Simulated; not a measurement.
# Ge started on a B site in wurtzite BN, 96 atoms, charge 0

How does the host give way around this defect, and what happens to the levels at the gap? The levels of theory are PBEsol and HSE06.

All numbers are computed with an electronic-structure code (PAW, plane waves).

## Step 1: The starting cell

96 atoms (47 B, 1 Ge, 48 N); a = 7.623 Å, b = 8.802 Å, c = 8.407 Å, α = 90.00°, β = 90.00°, γ = 90.00°. All atoms were shaken off their sites by about 0.02 Å along each axis. Defect site 1: (0.500, 0.417, 0.500). Starting moments add up to 1 μB.

The runs, in order: (2) PBEsol relaxation at the single k point (¼, ¼, ¼), on 1 × NVIDIA GB200 with 8 threads of Arm Neoverse-V2; (3) HSE06 single point at the single k point (¼, ¼, ¼), on 1 × NVIDIA GB200 with 8 threads of Arm Neoverse-V2.

## Step 2: Relaxing the atoms with PBEsol

The input, in.yaml:

```yaml
crystal:
  lattice:
    - [7.622990, 0.000000, 0.000000]
    - [0.000000, 8.802271, 0.000000]
    - [0.000000, 0.000000, 8.406582]
  atoms:
    - { symbol: B, position: [0.999164, 0.166731, 0.003269] }
    - { symbol: B, position: [0.997916, 0.161464, 0.500900] }
    - { symbol: B, position: [0.335024, 0.167253, 0.998324] }
    - { symbol: B, position: [0.332536, 0.166063, 0.503492] }
    - { symbol: B, position: [0.166247, 0.416823, 0.004074] }
    - { symbol: B, position: [0.168086, 0.418781, 0.499529] }
    - { symbol: B, position: [0.998051, 0.666251, 0.998744] }
    - { symbol: B, position: [0.000223, 0.666298, 0.498565] }
    - { symbol: B, position: [0.664704, 0.165554, 0.005378] }
    - { symbol: B, position: [0.667071, 0.168982, 0.505054] }
    - { symbol: B, position: [0.497211, 0.415077, 0.003418] }
    - { symbol: B, position: [0.332922, 0.666019, 0.003134] }
    - { symbol: B, position: [0.332371, 0.668381, 0.501330] }
    - { symbol: B, position: [0.168272, 0.918717, 0.005206] }
    - { symbol: B, position: [0.167774, 0.915458, 0.501401] }
    - { symbol: B, position: [0.838226, 0.413146, 0.002087] }
    - { symbol: B, position: [0.833534, 0.419598, 0.499579] }
    - { symbol: B, position: [0.664759, 0.670930, 0.001478] }
    - { symbol: B, position: [0.668561, 0.667174, 0.503074] }
    - { symbol: B, position: [0.505378, 0.918011, 0.001189] }
    - { symbol: B, position: [0.491496, 0.914971, 0.500023] }
    - { symbol: B, position: [0.831636, 0.918211, 0.998851] }
    - { symbol: B, position: [0.829197, 0.917800, 0.505563] }
    - { symbol: B, position: [0.165831, 0.079668, 0.254472] }
    - { symbol: B, position: [0.165923, 0.082489, 0.746934] }
    - { symbol: B, position: [0.997311, 0.334241, 0.254022] }
    - { symbol: B, position: [0.993864, 0.331685, 0.749380] }
    - { symbol: B, position: [0.498722, 0.085559, 0.250895] }
    - { symbol: B, position: [0.497262, 0.083875, 0.751952] }
    - { symbol: B, position: [0.336213, 0.331908, 0.248280] }
    - { symbol: B, position: [0.330233, 0.335357, 0.752486] }
    - { symbol: B, position: [0.160707, 0.583819, 0.252048] }
    - { symbol: B, position: [0.162483, 0.581254, 0.748077] }
    - { symbol: B, position: [0.000536, 0.835930, 0.249936] }
    - { symbol: B, position: [0.000248, 0.836888, 0.753238] }
    - { symbol: B, position: [0.833253, 0.085495, 0.250216] }
    - { symbol: B, position: [0.834396, 0.085804, 0.748165] }
    - { symbol: B, position: [0.666907, 0.334334, 0.251580] }
    - { symbol: B, position: [0.664930, 0.335030, 0.748836] }
    - { symbol: B, position: [0.500952, 0.586811, 0.249253] }
    - { symbol: B, position: [0.500356, 0.581548, 0.751717] }
    - { symbol: B, position: [0.338231, 0.835419, 0.247984] }
    - { symbol: B, position: [0.333274, 0.834236, 0.753239] }
    - { symbol: B, position: [0.836133, 0.583065, 0.254664] }
    - { symbol: B, position: [0.837408, 0.582062, 0.748176] }
    - { symbol: B, position: [0.669222, 0.836556, 0.250229] }
    - { symbol: B, position: [0.662655, 0.834046, 0.748244] }
    - { symbol: Ge, position: [0.498791, 0.420054, 0.500505], spin: 0.2 }
    - { symbol: N, position: [0.998977, 0.165702, 0.186481] }
    - { symbol: N, position: [0.999456, 0.166903, 0.685384] }
    - { symbol: N, position: [0.336128, 0.166723, 0.191543] }
    - { symbol: N, position: [0.333287, 0.167926, 0.689281] }
    - { symbol: N, position: [0.165306, 0.415048, 0.188004] }
    - { symbol: N, position: [0.168013, 0.420511, 0.686390] }
    - { symbol: N, position: [0.003514, 0.668315, 0.192294] }
    - { symbol: N, position: [0.998733, 0.671506, 0.684347] }
    - { symbol: N, position: [0.667521, 0.165665, 0.188153] }
    - { symbol: N, position: [0.667317, 0.164419, 0.689644] }
    - { symbol: N, position: [0.504130, 0.416945, 0.182305] }
    - { symbol: N, position: [0.501871, 0.417888, 0.690281], spin: 0.2 }
    - { symbol: N, position: [0.331993, 0.665341, 0.187128] }
    - { symbol: N, position: [0.329470, 0.661328, 0.686649] }
    - { symbol: N, position: [0.164301, 0.915370, 0.189214] }
    - { symbol: N, position: [0.164776, 0.917359, 0.686666] }
    - { symbol: N, position: [0.833874, 0.418327, 0.186761] }
    - { symbol: N, position: [0.834299, 0.413629, 0.688367] }
    - { symbol: N, position: [0.665822, 0.669927, 0.185340] }
    - { symbol: N, position: [0.667943, 0.665361, 0.687124] }
    - { symbol: N, position: [0.496879, 0.915101, 0.187776] }
    - { symbol: N, position: [0.497458, 0.918243, 0.681537] }
    - { symbol: N, position: [0.827534, 0.914882, 0.188526] }
    - { symbol: N, position: [0.838986, 0.915228, 0.687184] }
    - { symbol: N, position: [0.167322, 0.082682, 0.437554] }
    - { symbol: N, position: [0.167515, 0.087325, 0.935848] }
    - { symbol: N, position: [0.002240, 0.335486, 0.439662] }
    - { symbol: N, position: [0.998450, 0.331160, 0.938978] }
    - { symbol: N, position: [0.501806, 0.082049, 0.442451] }
    - { symbol: N, position: [0.501305, 0.081254, 0.935109] }
    - { symbol: N, position: [0.336498, 0.335517, 0.438572], spin: 0.2 }
    - { symbol: N, position: [0.333630, 0.336482, 0.940223] }
    - { symbol: N, position: [0.166366, 0.583532, 0.438314] }
    - { symbol: N, position: [0.166151, 0.583085, 0.938671] }
    - { symbol: N, position: [0.997659, 0.835837, 0.436400] }
    - { symbol: N, position: [0.998984, 0.831960, 0.936533] }
    - { symbol: N, position: [0.836312, 0.083425, 0.440203] }
    - { symbol: N, position: [0.833942, 0.086496, 0.937962] }
    - { symbol: N, position: [0.663489, 0.332010, 0.434884], spin: 0.2 }
    - { symbol: N, position: [0.669457, 0.334559, 0.937867] }
    - { symbol: N, position: [0.495143, 0.582712, 0.438699], spin: 0.2 }
    - { symbol: N, position: [0.502786, 0.584134, 0.935750] }
    - { symbol: N, position: [0.331880, 0.833793, 0.436403] }
    - { symbol: N, position: [0.334405, 0.832323, 0.936338] }
    - { symbol: N, position: [0.833770, 0.583711, 0.435728] }
    - { symbol: N, position: [0.828892, 0.580155, 0.936637] }
    - { symbol: N, position: [0.668422, 0.834532, 0.437457] }
    - { symbol: N, position: [0.665036, 0.833378, 0.936860] }
  symmetry: { detect: false }
kpoints:
  mp_grid: { grid: [1, 1, 1], shift: [0.25, 0.25, 0.25] }
hamiltonian:
  xc: pbesol
magnetization:
  spin_polarized: true
scf:
  occupations: { method: fermi_dirac, width: 0.01 }
relax:
  f_tol: 0.03
  max_steps: 80
  escape_saddle: false
  adjacent_minimum: "off"
output:
  forces: true
  eigenvalues: true
  populations: true
```

On the command line:

```sh
$ dft run in.yaml --threads 8 --pin off --max-ram 118750MiB --runs-dir r --events-out ev --progress --plain --backend cuda --devices 0, --max-vram 170GiB
```

Only the run's report was kept, not its log:

```csv
item,value
plane waves,11009
k points,1
bands,294
electrons,395
SCF iterations of the last step,6
free energy (eV),-29714.2671
E at zero smearing (eV),-29714.2671
Fermi energy (eV),16.707
magnetisation (μB),1.000
largest force (eV/Å),0.011 on atom 19
```

Run time: 13 s. Hardware: 1 × NVIDIA GB200 with 8 threads of Arm Neoverse-V2, shared host; peak host memory 1.9 GiB.


The walk:

```csv
accepted step,energy change (eV),largest force component (eV/Å),SCF cycles
1,0.000,15.456,11
2,-5.732,5.620,6
3,-7.088,0.848,6
4,-7.132,0.618,5
5,-7.217,0.978,7
6,-7.315,1.038,9
7,-7.372,0.787,6
8,-7.439,0.221,9
9,-7.443,0.050,5
10,-7.443,0.066,6
11,-7.444,0.009,6
```

Largest shifts, less the median shift:

```csv
atom,shift (Å),dx,dy,dz
N79,0.333,-0.237,-0.193,-0.132
N89,0.327,0.082,0.284,-0.138
N60,0.245,0.027,-0.039,0.240
Ge48,0.171,-0.150,0.064,0.052
B39,0.113,0.049,-0.039,0.094
N87,0.104,0.097,-0.037,-0.005
B30,0.092,-0.081,-0.031,-0.031
B19,0.087,0.018,0.074,-0.042
```

Distances from the placed atom Ge48:

```csv
atom,before (Å),after (Å),own shift (Å)
N60,1.596,1.798,0.246
N79,1.535,1.804,0.331
N89,1.523,1.810,0.327
N87,1.575,1.843,0.106
B6,2.521,2.406,0.038
B13,2.527,2.414,0.022
B41,2.546,2.536,0.066
B31,2.587,2.542,0.066
```

Spacing of the frontier levels at the single k point (¼, ¼, ¼): 0.68 eV (16.366 to 17.049 eV).

Where the spin sits (Löwdin, μB): Ge48 +0.33, N89 +0.10, N79 +0.10, N60 +0.08, B6 +0.04, B13 +0.04.

## Step 3: Single point with HSE06

The input, in.yaml:

```yaml
crystal:
  lattice:
    - [7.622990, 0.000000, 0.000000]
    - [0.000000, 8.802271, 0.000000]
    - [0.000000, 0.000000, 8.406582]
  atoms:
    - { symbol: B, position: [0.000075, 0.166633, 0.000930] }
    - { symbol: B, position: [0.998569, 0.166937, 0.500838] }
    - { symbol: B, position: [0.332831, 0.164351, 0.000696] }
    - { symbol: B, position: [0.326604, 0.159378, 0.498573] }
    - { symbol: B, position: [0.165226, 0.416979, 0.000938] }
    - { symbol: B, position: [0.164216, 0.416165, 0.500438] }
    - { symbol: B, position: [0.000359, 0.666613, 0.999702] }
    - { symbol: B, position: [0.000333, 0.666443, 0.499387] }
    - { symbol: B, position: [0.667740, 0.165415, 0.002642] }
    - { symbol: B, position: [0.668201, 0.164851, 0.501193] }
    - { symbol: B, position: [0.500441, 0.416601, 0.004252] }
    - { symbol: B, position: [0.332468, 0.668239, 0.000529] }
    - { symbol: B, position: [0.332910, 0.670421, 0.499874] }
    - { symbol: B, position: [0.166248, 0.916531, 0.000005] }
    - { symbol: B, position: [0.164044, 0.915550, 0.500446] }
    - { symbol: B, position: [0.834822, 0.416662, 0.002435] }
    - { symbol: B, position: [0.834490, 0.416386, 0.501095] }
    - { symbol: B, position: [0.669159, 0.668473, 0.000281] }
    - { symbol: B, position: [0.671279, 0.675634, 0.498172] }
    - { symbol: B, position: [0.500339, 0.916880, 0.000240] }
    - { symbol: B, position: [0.499849, 0.918167, 0.500189] }
    - { symbol: B, position: [0.834166, 0.916885, 0.000188] }
    - { symbol: B, position: [0.835496, 0.918629, 0.500670] }
    - { symbol: B, position: [0.164877, 0.081727, 0.250240] }
    - { symbol: B, position: [0.166054, 0.082663, 0.750644] }
    - { symbol: B, position: [0.998710, 0.333823, 0.251322] }
    - { symbol: B, position: [0.000410, 0.333046, 0.751568] }
    - { symbol: B, position: [0.499512, 0.082742, 0.250256] }
    - { symbol: B, position: [0.500310, 0.082935, 0.750699] }
    - { symbol: B, position: [0.325882, 0.328380, 0.244710] }
    - { symbol: B, position: [0.332220, 0.331335, 0.758916] }
    - { symbol: B, position: [0.166593, 0.583850, 0.249362] }
    - { symbol: B, position: [0.167713, 0.583087, 0.749674] }
    - { symbol: B, position: [0.999781, 0.833003, 0.250034] }
    - { symbol: B, position: [0.000408, 0.832842, 0.750377] }
    - { symbol: B, position: [0.833705, 0.083312, 0.250913] }
    - { symbol: B, position: [0.834049, 0.082796, 0.751228] }
    - { symbol: B, position: [0.668080, 0.332572, 0.249246] }
    - { symbol: B, position: [0.671697, 0.330698, 0.760105] }
    - { symbol: B, position: [0.501528, 0.592147, 0.244452] }
    - { symbol: B, position: [0.501423, 0.585249, 0.758478] }
    - { symbol: B, position: [0.332266, 0.834983, 0.250483] }
    - { symbol: B, position: [0.333566, 0.833882, 0.750705] }
    - { symbol: B, position: [0.833949, 0.584176, 0.249872] }
    - { symbol: B, position: [0.834420, 0.583297, 0.750304] }
    - { symbol: B, position: [0.668250, 0.835408, 0.249967] }
    - { symbol: B, position: [0.667207, 0.833998, 0.750254] }
    - { symbol: Ge, position: [0.479448, 0.427401, 0.506869], spin: 0.2 }
    - { symbol: N, position: [0.999602, 0.167048, 0.188099] }
    - { symbol: N, position: [0.000016, 0.166623, 0.688056] }
    - { symbol: N, position: [0.332412, 0.163245, 0.184869] }
    - { symbol: N, position: [0.333086, 0.166286, 0.687987] }
    - { symbol: N, position: [0.164060, 0.417414, 0.185670] }
    - { symbol: N, position: [0.168136, 0.415746, 0.688301] }
    - { symbol: N, position: [0.000096, 0.666849, 0.186671] }
    - { symbol: N, position: [0.000806, 0.666300, 0.686858] }
    - { symbol: N, position: [0.666553, 0.165727, 0.188337] }
    - { symbol: N, position: [0.667429, 0.166301, 0.689135] }
    - { symbol: N, position: [0.498795, 0.417474, 0.191086] }
    - { symbol: N, position: [0.505677, 0.413464, 0.718980], spin: 0.2 }
    - { symbol: N, position: [0.331557, 0.668887, 0.185235] }
    - { symbol: N, position: [0.335313, 0.666711, 0.687909] }
    - { symbol: N, position: [0.165557, 0.916512, 0.186739] }
    - { symbol: N, position: [0.166431, 0.916144, 0.687749] }
    - { symbol: N, position: [0.833530, 0.417500, 0.188013] }
    - { symbol: N, position: [0.833793, 0.416412, 0.689133] }
    - { symbol: N, position: [0.670117, 0.669392, 0.184455] }
    - { symbol: N, position: [0.667185, 0.666954, 0.687542] }
    - { symbol: N, position: [0.500281, 0.916824, 0.187510] }
    - { symbol: N, position: [0.500401, 0.916903, 0.687349] }
    - { symbol: N, position: [0.834194, 0.917582, 0.187131] }
    - { symbol: N, position: [0.834272, 0.916740, 0.687828] }
    - { symbol: N, position: [0.161489, 0.078515, 0.437869] }
    - { symbol: N, position: [0.165991, 0.082758, 0.937302] }
    - { symbol: N, position: [0.996226, 0.333951, 0.438362] }
    - { symbol: N, position: [0.999958, 0.333064, 0.938119] }
    - { symbol: N, position: [0.498931, 0.083692, 0.437632] }
    - { symbol: N, position: [0.500387, 0.083277, 0.937506] }
    - { symbol: N, position: [0.305680, 0.313610, 0.423016], spin: 0.2 }
    - { symbol: N, position: [0.331579, 0.331851, 0.942788] }
    - { symbol: N, position: [0.166720, 0.583911, 0.435550] }
    - { symbol: N, position: [0.167161, 0.583330, 0.936606] }
    - { symbol: N, position: [0.999273, 0.832153, 0.437216] }
    - { symbol: N, position: [0.000122, 0.832952, 0.937207] }
    - { symbol: N, position: [0.834112, 0.083147, 0.438241] }
    - { symbol: N, position: [0.833946, 0.083041, 0.938145] }
    - { symbol: N, position: [0.676472, 0.327846, 0.434386], spin: 0.2 }
    - { symbol: N, position: [0.670026, 0.331627, 0.944515] }
    - { symbol: N, position: [0.506165, 0.615053, 0.422361], spin: 0.2 }
    - { symbol: N, position: [0.500789, 0.585676, 0.942446] }
    - { symbol: N, position: [0.330592, 0.837838, 0.437346] }
    - { symbol: N, position: [0.333367, 0.834235, 0.937307] }
    - { symbol: N, position: [0.833176, 0.584217, 0.437229] }
    - { symbol: N, position: [0.833926, 0.583178, 0.937031] }
    - { symbol: N, position: [0.670621, 0.839679, 0.437520] }
    - { symbol: N, position: [0.667313, 0.834252, 0.936939] }
  symmetry: { detect: false }
kpoints:
  mp_grid: { grid: [1, 1, 1], shift: [0.25, 0.25, 0.25] }
hamiltonian:
  xc: hse06
magnetization:
  spin_polarized: true
scf:
  occupations: { method: fermi_dirac, width: 0.01 }
output:
  forces: true
  eigenvalues: true
  populations: true
  eigenstates: { kpoints: [[0.25, 0.25, 0.25]], e_range: [-6.0, 6.0], localisation: true }
```

On the command line:

```sh
$ dft run in.yaml --threads 8 --pin off --max-ram 118750MiB --runs-dir r --events-out ev --progress --plain --backend cuda --devices 0, --max-vram 170GiB
```

Only the run's report was kept, not its log:

```csv
item,value
plane waves,11009
k points,1
bands,294
electrons,395
SCF iterations,24
outer exchange loops,2
free energy (eV),-30166.4385
E at zero smearing (eV),-30166.4385
Fermi energy (eV),17.023
magnetisation (μB),1.000
largest force (eV/Å),0.249 on atom 48
```

It took 20 s on 1 × NVIDIA GB200 with 8 threads of Arm Neoverse-V2, shared host; peak host memory 2.9 GiB.

Top filled level 16.062 eV, lowest empty level 17.983 eV: 1.92 eV apart at the single k point (¼, ¼, ¼).

The states next to the gap (eigenstates.tsv), from the top filled level:

```csv
level (eV),spin,filling,atoms sharing it,main element,its share,largest atom
0.00,up,1.00,9.1,N,0.47,Ge48 (0.27)
1.92,down,0.00,23.1,N,0.45,Ge48 (0.16)
2.12,up,0.00,73.8,B,0.50,–
2.17,down,0.00,77.3,B,0.51,–
2.27,up,0.00,83.9,B,0.52,–
2.36,down,0.00,56.8,B,0.47,–
```

The largest force by HSE06 is 0.25 eV/Å, on Ge48: the geometry is not this level's minimum.

Largest Löwdin moments: Ge48 +0.36, N89 +0.11, N79 +0.11, N60 +0.08, B6 +0.04, B13 +0.04.

## Step 4: What came out

```
             level        time  top filled to lowest empty (eV)  moment (μB)
PBEsol, relaxation  13 s (GPU)                             0.68         1.00
             HSE06  20 s (GPU)                             1.92         1.00
```

| quantity | value |
| --- | --- |
| relaxation | 11 recorded steps, 7.44 eV gained |
| largest shift | 0.33 Å (N79) |
| largest local moment | +0.36 μB on Ge |

**In words.** Relaxation gains 7.44 eV, with shifts up to 0.33 Å (N79). At the same k points, PBEsol gives a spacing 1.24 eV smaller than the 1.92 eV of HSE06. In a defect cell this spacing can involve defect levels, so it need not be the gap.
